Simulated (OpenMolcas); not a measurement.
**A workflow on F**

We compute a series of 9 runs (ROHF/def2-SVP, CASSCF(7,4)/def2-SVP, CASPT2(7,4)/def2-SVP, CASPT2[IPEA 0](7,4)/def2-SVP, SC-NEVPT2(7,4)/def2-SVP, PC-NEVPT2(7,4)/def2-SVP, MC-PDFT[tPBE](7,4)/def2-SVP, MC-PDFT[ftPBE](7,4)/def2-SVP, and more) of F. 

The results are computed with OpenMolcas 26.06.

50 further runs of the same task are left out: 50 set aside as unsound or not needed.

### 1 A single-point energy at ROHF/def2-SVP (run 1)

File coord.xyz:

```xyz
1

F      0.000000     0.000000     0.000000
```

File step1.input:

```
* F Hartree-Fock

&GATEWAY
 BasLib=$CurrDir
 Coord=coord.xyz
 Basis=def2-SVP
 Group=NoSym

&SEWARD

&SCF
 UHF
 Spin=2
 PrOrbitals=1 2

&RASSCF
 FileOrb=$Project.UnaOrb
 Spin=2
 Nactel=1 0 0
 Inactive=4
 Ras2=1
 OutOrbitals=Canonical
 OrbListing=Few
```

The basis set def2-SVP is read from a file made from the Basis Set Exchange's data (not shown).

Command:

```bash
$ export MOLCAS_MEM=1860
$ pymolcas step1.input > step1.log
```

Log:

```text
--- Start Module: gateway ---
[...]
--- Stop Module: gateway /rc=_RC_ALL_IS_WELL_ ---
[...]
      Basis functions           14
[...]
--- Start Module: scf ---
[...]
       Convergence after   9 Iterations
[...]
::    Total SCF energy                                -99.2840512006
[...]
      Total spin, S                                     0.5012059072
[...]
--- Stop Module: scf /rc=_RC_ALL_IS_WELL_ ---
--- Start Module: rasscf ---
[...]
      Number of active orbitals                  1
[...]
      Spin quantum number                      0.5
[...]
      Active orbitals                            1
[...]
      Number of CSFs                             1
[...]
      Number of root(s) required                 1
[...]
      Convergence after  5 iterations
[...]
      printout of CI-coefficients larger than  0.05 for root  1
      energy=     -99.280473
      conf/sym  1     Coeff  Weight
             1  u   1.00000 1.00000
      Natural orbitals and occupation numbers for root  1
      sym 1:   1.000000
      ************************************************************************************************************************
      *                                                    Final results                                                     *
[...]
::    RASSCF root number  1 Total energy:    -99.28047308
[...]
      Total electronic charge=    9.000000
      Total            charge=   -0.000000
[...]
      Dipole Moment (debye):
      Origin of the operator (angstrom)=    0.0000    0.0000    0.0000
                   X=  2.6250E-17               Y=  3.7852E-16               Z= -1.5499E-16           Total=  4.0987E-16
      Quadrupole Moment (debye*angstrom):
[...]
--- Stop Module: rasscf /rc=_RC_ALL_IS_WELL_ ---
[...]
```

Run time: 1.3 s. Hardware: 1 thread of Intel Xeon 6975P-C (Granite Rapids), shared host; peak memory 0.37 GiB.

### 2 The F atom: the energy at CASSCF(7,4)/def2-SVP (run 2)

coord.xyz is that of step 1.

File step2.inp:

```
* F CASSCF
>>> EXPORT MOLCAS_PRINT=2

&GATEWAY
 BasLib=$CurrDir
 Coord=coord.xyz
 Basis=def2-SVP
 Group=NoSym

&SEWARD

&RASSCF
 FileOrb=$CurrDir/step1.RasOrb
 Spin=2
 Nactel=7 0 0
 Inactive=1
 Ras2=4
 OrbListing=Few
 OrbAppear=Compact
```

The basis set def2-SVP is read from a file made from the Basis Set Exchange's data (not shown).

Command:

```bash
$ export MOLCAS_MEM=1860
$ pymolcas step2.inp > step2.log
```

Log:

```text
--- Start Module: gateway ---
[...]
--- Stop Module: gateway /rc=_RC_ALL_IS_WELL_ ---
--- Start Module: seward ---
[...]
      Basis functions           14
--- Stop Module: seward /rc=_RC_ALL_IS_WELL_ ---
--- Start Module: rasscf ---
[...]
      Number of active orbitals                  4
[...]
      Spin quantum number                      0.5
[...]
      Active orbitals                            4
[...]
      Number of CSFs                             4
[...]
      Number of root(s) required                 1
[...]
 ###    WARNING: Problems in orbital optimization.                           ###
 ###############################################################################
  Warning: In symmetry  1, orbital p=   2 has diagonal density matrix element D(p,p) close to two. (2 - D(p,p))=  0.000000E+00
[...]
 ###    WARNING: Problems in orbital optimization.                           ###
 ###############################################################################
  Warning: In symmetry  1, orbital p=   2 has diagonal density matrix element D(p,p) close to two. (2 - D(p,p))=  4.440892E-16
[...]
 ###    WARNING: Problems in orbital optimization.                           ###
 ###############################################################################
  Warning: In symmetry  1, orbital p=   2 has diagonal density matrix element D(p,p) close to two. (2 - D(p,p))= -8.881784E-16
[...]
 ###    WARNING: Problems in orbital optimization.                           ###
 ###############################################################################
  Warning: In symmetry  1, orbital p=   2 has diagonal density matrix element D(p,p) close to two. (2 - D(p,p))= -8.881784E-16
[...]
      Convergence after  4 iterations
[...]
      printout of CI-coefficients larger than  0.05 for root  1
      energy=     -99.280473
      conf/sym  1111     Coeff  Weight
             1  222u   1.00000 1.00000
      Natural orbitals and occupation numbers for root  1
      sym 1:   2.000000   2.000000   2.000000   1.000000
      ************************************************************************************************************************
      *                                                    Final results                                                     *
[...]
::    RASSCF root number  1 Total energy:    -99.28047308
[...]
      Total electronic charge=    9.000000
      Total            charge=   -0.000000
[...]
      Dipole Moment (debye):
      Origin of the operator (angstrom)=    0.0000    0.0000    0.0000
                   X=  2.6250E-17               Y=  3.7852E-16               Z= -1.5499E-16           Total=  4.0987E-16
      Quadrupole Moment (debye*angstrom):
[...]
--- Stop Module: rasscf /rc=_RC_ALL_IS_WELL_ ---
[...]
```

It took 0.98 s on 1 thread of Intel Xeon 6975P-C (Granite Rapids), shared host; peak memory 0.37 GiB.

Runs 3 to 8 aren't shown in full; the table further down has their settings and results.

### 3 The F atom: the energy at MRCI(7,4)/def2-SVP (run 9)

coord.xyz is that of step 2.

File step9.input:

```
&GATEWAY
BasLib=$CurrDir
Coord=coord.xyz
Basis=def2-SVP
Group=NoSym
&SEWARD
&RASSCF
FileOrb=$CurrDir/step2.RasOrb
Spin=2
Nactel=7 0 0
Inactive=1
Ras2=4
OrbListing=Few
OrbAppear=Compact
&MOTRA
LumOrb
Frozen=1
&GUGA
Electrons=7
Spin=2
Inactive=0
Active=4
CIAll=1
&MRCI
SDCI
```

The basis set def2-SVP is read from a file made from the Basis Set Exchange's data (not shown).

Run the same way, it converges to -99.43073 Eh (log not shown).

### 4 The series

| run | level | active rule | inactive | energy (Eh) | dipole moment (D) of the reference | wall time |
| --- | --- | --- | --- | --- | --- | --- |
| 1 | ROHF/def2-SVP | – | – | -99.280473 | 0.00 | 1.3 s |
| 2 | CASSCF(7,4)/def2-SVP | full valence | 1 | -99.280473 | 0.00 | 0.98 s |
| 3 | CASPT2(7,4)/def2-SVP | full valence | 1 | -99.424959 | 0.00 | 1.1 s |
| 4 | CASPT2[IPEA 0](7,4)/def2-SVP | full valence | 1 | -99.426855 | 0.00 | 1.1 s |
| 5 | SC-NEVPT2(7,4)/def2-SVP | full valence | 1 | -99.406070 | 0.00 | 1.1 s |
| 6 | PC-NEVPT2(7,4)/def2-SVP | full valence | 1 | -99.406346 | 0.00 | 1.1 s |
| 7 | MC-PDFT[tPBE](7,4)/def2-SVP | full valence | 1 | -99.530356 | 0.00 | 1.1 s |
| 8 | MC-PDFT[ftPBE](7,4)/def2-SVP | full valence | 1 | -99.561189 | 0.00 | 1.1 s |
| 9 | MRCI(7,4)/def2-SVP | full valence | 1 | -99.430731 | 0.00 | 1.1 s |

### 5 What came out

| quantity | value |
| --- | --- |
| F atom, run 9: total energy | -99.43073 Eh |
| F atom, run 9: dipole moment (CASSCF density) | 0.00 D |

**Reading.** Below the ROHF energy at the same shape and in the same basis (def2-SVP): CASSCF(7,4) +0.0 mEh; CASPT2(7,4) -144.5 mEh; CASPT2[IPEA 0](7,4) -146.4 mEh; SC-NEVPT2(7,4) -125.6 mEh; PC-NEVPT2(7,4) -125.9 mEh; MRCI(7,4) -150.3 mEh. Active-space methods hold only the correlation inside their space unless a perturbation or CI step follows. All runs together took 9.9 s, the longest 1.3 s.
